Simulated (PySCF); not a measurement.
# C3H8BFO: core binding energies at several levels of theory, part 3 of 4

PySCF 2.14.0. Atoms count from 0. Earlier steps stand in the parts before.

## 7. X-ray photoelectron lines: HF, X2C

What the job is given:

```
{"job": {"kind": "xps", "xc": "HF"}, "charge": 0, "multiplicity": 1}
C     -1.950170    -0.198549     0.606104
C     -1.291325     0.061314    -0.741402
B      0.273699     0.140102    -0.724221
F      0.939363     0.397437    -1.860193
O      0.971000    -0.047322     0.411736
C      2.373901     0.022947     0.491242
H     -1.600468    -1.145474     1.044725
H     -1.704615     0.593838     1.329544
H     -3.046901    -0.250629     0.526956
H     -1.570791    -0.716370    -1.476487
H     -1.662504     1.000291    -1.192128
H      2.834069     0.230176    -0.486538
H      2.657525     0.818996     1.196701
H      2.763214    -0.932011     0.875823
```

Level: delta-SCF UKS HF, pcX-2 on the ionised atom, pcseg-1 elsewhere, spin-free X2C.

Standard output:

```text
ground state, core basis on atom 0 (C), 155 functions
  cycle   1  E = -317.38943770  |g| = 6.23e-01
  cycle   2  E = -317.46831437  |g| = 3.12e-01
  cycle   3  E = -317.48554483  |g| = 6.57e-02
  cycle   4  E = -317.48676337  |g| = 1.25e-02
  cycle   5  E = -317.48681229  |g| = 3.16e-03
  cycle   6  E = -317.48681615  |g| = 1.23e-03
  cycle   7  E = -317.48681663  |g| = 3.15e-04
  E(ground) = -317.48681663 Eh
hole in C 1s of atom 0
  cycle   1  E = -306.26985456  |g| = 1.49e+00
  cycle   2  E = -306.63329335  |g| = 7.39e-01
  cycle   3  E = -306.81059680  |g| = 9.89e-02
  cycle   4  E = -306.81473643  |g| = 2.12e-02
  cycle   5  E = -306.81531693  |g| = 1.40e-02
  cycle   6  E = -306.81567499  |g| = 7.94e-03
  cycle   7  E = -306.81581530  |g| = 2.51e-03
  cycle   8  E = -306.81582754  |g| = 8.17e-04
  cycle   9  E = -306.81582843  |g| = 2.50e-04
  E(ion) = -306.81582843 Eh   <S^2> = 0.7864   hole on atom = 1.000   binding energy = 290.372 eV
ground state, core basis on atom 1 (C), 155 functions
  cycle   1  E = -317.48766216  |g| = 2.41e-02
  cycle   2  E = -317.48770838  |g| = 3.11e-03
  cycle   3  E = -317.48771051  |g| = 1.16e-03
  cycle   4  E = -317.48771086  |g| = 1.97e-04
  E(ground) = -317.48771086 Eh
hole in C 1s of atom 1
  cycle   1  E = -306.27874473  |g| = 1.50e+00
  cycle   2  E = -306.64040125  |g| = 7.48e-01
  cycle   3  E = -306.82310514  |g| = 1.04e-01
  cycle   4  E = -306.82754024  |g| = 2.42e-02
  cycle   5  E = -306.82801454  |g| = 1.53e-02
  cycle   6  E = -306.82837509  |g| = 8.04e-03
  cycle   7  E = -306.82853314  |g| = 2.47e-03
  cycle   8  E = -306.82854561  |g| = 9.47e-04
  cycle   9  E = -306.82854676  |g| = 3.92e-04
  E(ion) = -306.82854676 Eh   <S^2> = 0.7828   hole on atom = 1.000   binding energy = 290.051 eV
ground state, core basis on atom 2 (B), 155 functions
  cycle   1  E = -317.48950560  |g| = 3.39e-02
  cycle   2  E = -317.48968366  |g| = 7.48e-03
  cycle   3  E = -317.48969410  |g| = 3.04e-03
  cycle   4  E = -317.48969608  |g| = 5.13e-04
  cycle   5  E = -317.48969617  |g| = 1.94e-04
  E(ground) = -317.48969617 Eh
hole in B 1s of atom 2
  cycle   1  E = -309.82754527  |g| = 1.16e+00
  cycle   2  E = -310.10392651  |g| = 4.91e-01
  cycle   3  E = -310.18928407  |g| = 1.54e-01
  cycle   4  E = -310.19800013  |g| = 3.62e-02
  cycle   5  E = -310.19874395  |g| = 1.40e-02
  cycle   6  E = -310.19903775  |g| = 8.72e-03
  cycle   7  E = -310.19917973  |g| = 5.74e-03
  cycle   8  E = -310.19928536  |g| = 3.80e-03
  cycle   9  E = -310.19934960  |g| = 2.41e-03
  cycle  10  E = -310.19938137  |g| = 1.45e-03
  cycle  11  E = -310.19939449  |g| = 5.08e-04
  cycle  12  E = -310.19939562  |g| = 1.93e-04
  E(ion) = -310.19939562 Eh   <S^2> = 0.7881   hole on atom = 1.000   binding energy = 198.379 eV
ground state, core basis on atom 3 (F), 155 functions
  cycle   1  E = -317.54140111  |g| = 3.80e-02
  cycle   2  E = -317.54148537  |g| = 7.99e-03
  cycle   3  E = -317.54149283  |g| = 4.36e-03
  cycle   4  E = -317.54149566  |g| = 4.67e-04
  E(ground) = -317.54149566 Eh
hole in F 1s of atom 3
  cycle   1  E = -291.23138245  |g| = 2.56e+00
  cycle   2  E = -291.90213876  |g| = 1.14e+00
  cycle   3  E = -292.10863971  |g| = 8.44e-02
  cycle   4  E = -292.11035309  |g| = 2.61e-02
  cycle   5  E = -292.11061814  |g| = 1.20e-02
  cycle   6  E = -292.11070191  |g| = 3.28e-03
  cycle   7  E = -292.11070932  |g| = 7.93e-04
  cycle   8  E = -292.11070981  |g| = 2.91e-04
  E(ion) = -292.11070981 Eh   <S^2> = 0.7604   hole on atom = 1.000   binding energy = 692.007 eV
ground state, core basis on atom 4 (O), 155 functions
  cycle   1  E = -317.51960752  |g| = 6.85e-02
  cycle   2  E = -317.52002325  |g| = 3.88e-02
  cycle   3  E = -317.52024579  |g| = 3.78e-03
  cycle   4  E = -317.52024841  |g| = 7.54e-04
  cycle   5  E = -317.52024853  |g| = 2.76e-04
  E(ground) = -317.52024853 Eh
hole in O 1s of atom 4
  cycle   1  E = -296.93453423  |g| = 2.21e+00
  cycle   2  E = -297.46123336  |g| = 1.15e+00
  cycle   3  E = -297.73968363  |g| = 1.07e-01
  cycle   4  E = -297.74295989  |g| = 2.54e-02
  cycle   5  E = -297.74330305  |g| = 1.38e-02
  cycle   6  E = -297.74346387  |g| = 5.20e-03
  cycle   7  E = -297.74349269  |g| = 1.61e-03
  cycle   8  E = -297.74349566  |g| = 5.05e-04
  cycle   9  E = -297.74349595  |g| = 1.61e-04
  E(ion) = -297.74349595 Eh   <S^2> = 0.7678   hole on atom = 1.000   binding energy = 538.153 eV
ground state, core basis on atom 5 (C), 155 functions
  cycle   1  E = -317.48774714  |g| = 4.38e-02
  cycle   2  E = -317.48792404  |g| = 2.57e-02
  cycle   3  E = -317.48803704  |g| = 2.79e-03
  cycle   4  E = -317.48803887  |g| = 5.44e-04
  cycle   5  E = -317.48803897  |g| = 2.51e-04
  E(ground) = -317.48803897 Eh
hole in C 1s of atom 5
  cycle   1  E = -306.19712396  |g| = 1.48e+00
  cycle   2  E = -306.55364209  |g| = 7.44e-01
  cycle   3  E = -306.72728730  |g| = 1.18e-01
  cycle   4  E = -306.73277820  |g| = 3.52e-02
  cycle   5  E = -306.73353219  |g| = 1.81e-02
  cycle   6  E = -306.73407554  |g| = 1.11e-02
  cycle   7  E = -306.73440809  |g| = 4.69e-03
  cycle   8  E = -306.73446233  |g| = 1.92e-03
  cycle   9  E = -306.73446909  |g| = 9.36e-04
  cycle  10  E = -306.73447069  |g| = 4.86e-04
  E(ion) = -306.73447069 Eh   <S^2> = 0.7936   hole on atom = 1.000   binding energy = 292.619 eV
```

Wall time 47 s (1 thread of Arm Neoverse N1, shared host); peak memory 0.61 GiB.

Binding energies by hole, beside the orbital energy of the ground state; the difference holds orbital relaxation and, for a density functional, its self-interaction error:

```csv
hole,stands for,environment,ΔSCF (eV),−ε (eV),⟨S²⟩
C1s on C0,C0,methyl carbon,290.37,305.2,0.786
C1s on C1,C1,sp3 CH2 bonded to B,290.05,305.0,0.783
B1s on B2,B2,"boron bonded to C, F, O",198.38,208.5,0.788
F1s on F3,F3,fluorine bonded to B,692.01,715.9,0.760
O1s on O4,O4,"oxygen bonded to C, B",538.15,560.2,0.768
C1s on C5,C5,methyl carbon bonded to O,292.62,307.2,0.794
```

## 8. Core holes by ΔSCF: SCAN, X2C

The job, as its differences from that of step 7:

```diff
@@ -1,2 +1,2 @@
-{"job": {"kind": "xps", "xc": "HF"}, "charge": 0, "multiplicity": 1}
+{"job": {"kind": "xps", "basis": "pcX-1"}, "charge": 0, "multiplicity": 1}
 C     -1.950170    -0.198549     0.606104
```

With the program's defaults for keys left out, this is: delta-SCF UKS SCAN, pcX-1 on the ionised atom, pcseg-1 elsewhere, spin-free X2C.

Standard output:

```text
ground state, core basis on atom 0 (C), 134 functions
  cycle   1  E = -319.04915157  |g| = 7.38e-01
  cycle   2  E = -318.89410190  |g| = 1.16e+00
  cycle   3  E = -319.15491547  |g| = 1.63e-01
  cycle   4  E = -319.16012996  |g| = 4.67e-02
  cycle   5  E = -319.16048330  |g| = 1.63e-02
  cycle   6  E = -319.16052369  |g| = 6.56e-03
  cycle   7  E = -319.16053336  |g| = 1.04e-03
  cycle   8  E = -319.16053244  |g| = 4.97e-04
  E(ground) = -319.16692987 Eh
hole in C 1s of atom 0
  cycle   1  E = -307.93549098  |g| = 1.50e+00
  cycle   2  E = -307.45711807  |g| = 1.68e+00
  cycle   3  E = -308.45014581  |g| = 3.08e-01
  cycle   4  E = -308.48220849  |g| = 1.09e-01
  cycle   5  E = -308.48504695  |g| = 5.81e-02
  cycle   6  E = -308.48612187  |g| = 1.30e-02
  cycle   7  E = -308.48618468  |g| = 5.52e-03
  cycle   8  E = -308.48619746  |g| = 2.11e-03
  cycle   9  E = -308.48620030  |g| = 9.30e-04
  cycle  10  E = -308.48620108  |g| = 3.55e-04
  E(ion) = -308.49174210 Eh   <S^2> = 0.7671   hole on atom = 1.000   binding energy = 290.487 eV
ground state, core basis on atom 1 (C), 134 functions
  cycle   1  E = -319.15971958  |g| = 4.54e-02
  cycle   2  E = -319.15943147  |g| = 5.50e-02
  cycle   3  E = -319.16018123  |g| = 3.23e-03
  cycle   4  E = -319.16018229  |g| = 3.34e-03
  cycle   5  E = -319.16018240  |g| = 5.39e-04
  cycle   6  E = -319.16018322  |g| = 1.90e-04
  E(ground) = -319.16721732 Eh
hole in C 1s of atom 1
  cycle   1  E = -307.94043235  |g| = 1.51e+00
  cycle   2  E = -307.40056192  |g| = 1.72e+00
  cycle   3  E = -308.44800904  |g| = 3.57e-01
  cycle   4  E = -308.48107775  |g| = 2.10e-01
  cycle   5  E = -308.49589918  |g| = 4.88e-02
  cycle   6  E = -308.49657908  |g| = 2.55e-02
  cycle   7  E = -308.49680634  |g| = 5.35e-03
  cycle   8  E = -308.49681796  |g| = 2.19e-03
  cycle   9  E = -308.49682157  |g| = 8.89e-04
  cycle  10  E = -308.49682139  |g| = 3.01e-04
  E(ion) = -308.50214129 Eh   <S^2> = 0.7664   hole on atom = 1.000   binding energy = 290.212 eV
ground state, core basis on atom 2 (B), 134 functions
  cycle   1  E = -319.15968896  |g| = 3.33e-02
  cycle   2  E = -319.15955274  |g| = 3.58e-02
  cycle   3  E = -319.15987147  |g| = 7.25e-03
  cycle   4  E = -319.15987866  |g| = 3.91e-03
  cycle   5  E = -319.15988257  |g| = 5.09e-04
  cycle   6  E = -319.15988410  |g| = 3.30e-04
  E(ground) = -319.16755213 Eh
hole in B 1s of atom 2
  cycle   1  E = -311.50421014  |g| = 1.17e+00
  cycle   2  E = -310.35002914  |g| = 1.79e+00
  cycle   3  E = -311.80018243  |g| = 3.99e-01
  cycle   4  E = -311.86152263  |g| = 2.47e-01
  cycle   5  E = -311.88064268  |g| = 1.42e-01
  cycle   6  E = -311.88806362  |g| = 3.36e-02
  cycle   7  E = -311.88855995  |g| = 8.44e-03
  cycle   8  E = -311.88860654  |g| = 6.65e-03
  cycle   9  E = -311.88863079  |g| = 3.13e-03
  cycle  10  E = -311.88864110  |g| = 1.28e-03
  cycle  11  E = -311.88864229  |g| = 5.69e-04
  cycle  12  E = -311.88864252  |g| = 1.54e-04
  E(ion) = -311.89776779 Eh   <S^2> = 0.7824   hole on atom = 1.000   binding energy = 197.821 eV
ground state, core basis on atom 3 (F), 134 functions
  cycle   1  E = -319.15668170  |g| = 3.90e-02
  cycle   2  E = -319.15665294  |g| = 2.61e-02
  cycle   3  E = -319.15671366  |g| = 1.51e-02
  cycle   4  E = -319.15674071  |g| = 3.41e-03
  cycle   5  E = -319.15674319  |g| = 6.93e-04
  cycle   6  E = -319.15674449  |g| = 2.20e-04
  E(ground) = -319.16684886 Eh
hole in F 1s of atom 3
  cycle   1  E = -292.81929251  |g| = 2.57e+00
  cycle   2  E = -292.74432328  |g| = 2.09e+00
  cycle   3  E = -293.59378877  |g| = 4.98e-01
  cycle   4  E = -293.58713133  |g| = 5.03e-01
  cycle   5  E = -293.68549305  |g| = 5.45e-02
  cycle   6  E = -293.68648243  |g| = 2.72e-02
  cycle   7  E = -293.68688189  |g| = 2.29e-03
  cycle   8  E = -293.68688258  |g| = 1.02e-03
  cycle   9  E = -293.68688365  |g| = 3.75e-04
  E(ion) = -293.70285496 Eh   <S^2> = 0.7559   hole on atom = 1.000   binding energy = 692.911 eV
ground state, core basis on atom 4 (O), 134 functions
  cycle   1  E = -319.16210222  |g| = 3.63e-02
  cycle   2  E = -319.16176778  |g| = 5.45e-02
  cycle   3  E = -319.16223601  |g| = 8.24e-03
  cycle   4  E = -319.16224328  |g| = 4.81e-03
  cycle   5  E = -319.16224703  |g| = 4.09e-04
  E(ground) = -319.16646784 Eh
hole in O 1s of atom 4
  cycle   1  E = -298.54757837  |g| = 2.22e+00
  cycle   2  E = -298.08898385  |g| = 2.18e+00
  cycle   3  E = -299.27991272  |g| = 4.83e-01
  cycle   4  E = -299.31354559  |g| = 3.47e-01
  cycle   5  E = -299.35108663  |g| = 5.76e-02
  cycle   6  E = -299.35208434  |g| = 1.91e-02
  cycle   7  E = -299.35226706  |g| = 4.80e-03
  cycle   8  E = -299.35227748  |g| = 1.30e-03
  cycle   9  E = -299.35227888  |g| = 6.06e-04
  cycle  10  E = -299.35227925  |g| = 1.88e-04
  E(ion) = -299.35841255 Eh   <S^2> = 0.7614   hole on atom = 1.000   binding energy = 539.005 eV
ground state, core basis on atom 5 (C), 134 functions
  cycle   1  E = -319.15939201  |g| = 3.69e-02
  cycle   2  E = -319.15901867  |g| = 5.41e-02
  cycle   3  E = -319.15964085  |g| = 8.72e-03
  cycle   4  E = -319.15965021  |g| = 5.13e-03
  cycle   5  E = -319.15965619  |g| = 5.73e-04
  cycle   6  E = -319.15965525  |g| = 1.94e-04
  E(ground) = -319.16628687 Eh
hole in C 1s of atom 5
  cycle   1  E = -307.86430180  |g| = 1.49e+00
  cycle   2  E = -305.78855949  |g| = 2.33e+00
  cycle   3  E = -308.11555090  |g| = 8.10e-01
  cycle   4  E = -308.33836392  |g| = 4.25e-01
  cycle   5  E = -308.40002262  |g| = 1.27e-01
  cycle   6  E = -308.40460851  |g| = 5.95e-02
  cycle   7  E = -308.40612589  |g| = 1.39e-02
  cycle   8  E = -308.40618942  |g| = 5.70e-03
  cycle   9  E = -308.40620734  |g| = 1.97e-03
  cycle  10  E = -308.40621216  |g| = 1.06e-03
  cycle  11  E = -308.40621300  |g| = 3.88e-04
  E(ion) = -308.41286615 Eh   <S^2> = 0.7719   hole on atom = 1.000   binding energy = 292.615 eV
```

Run time: 63 s. Hardware: 1 thread of Arm Neoverse N1, shared host; peak memory 0.61 GiB.

The holes in one table. −ε is the ground-state orbital energy:

```
     hole  stands for                environment  ΔSCF (eV)  −ε (eV)   ⟨S²⟩
C1s on C0          C0              methyl carbon     290.49    273.1  0.767
C1s on C1          C1        sp3 CH2 bonded to B     290.21    272.9  0.766
B1s on B2          B2    boron bonded to C, F, O     197.82    181.4  0.782
F1s on F3          F3       fluorine bonded to B     692.91    666.1  0.756
O1s on O4          O4      oxygen bonded to C, B     539.00    516.9  0.761
C1s on C5          C5  methyl carbon bonded to O     292.62    275.0  0.772
```

(Continued in part 4 of 4.)
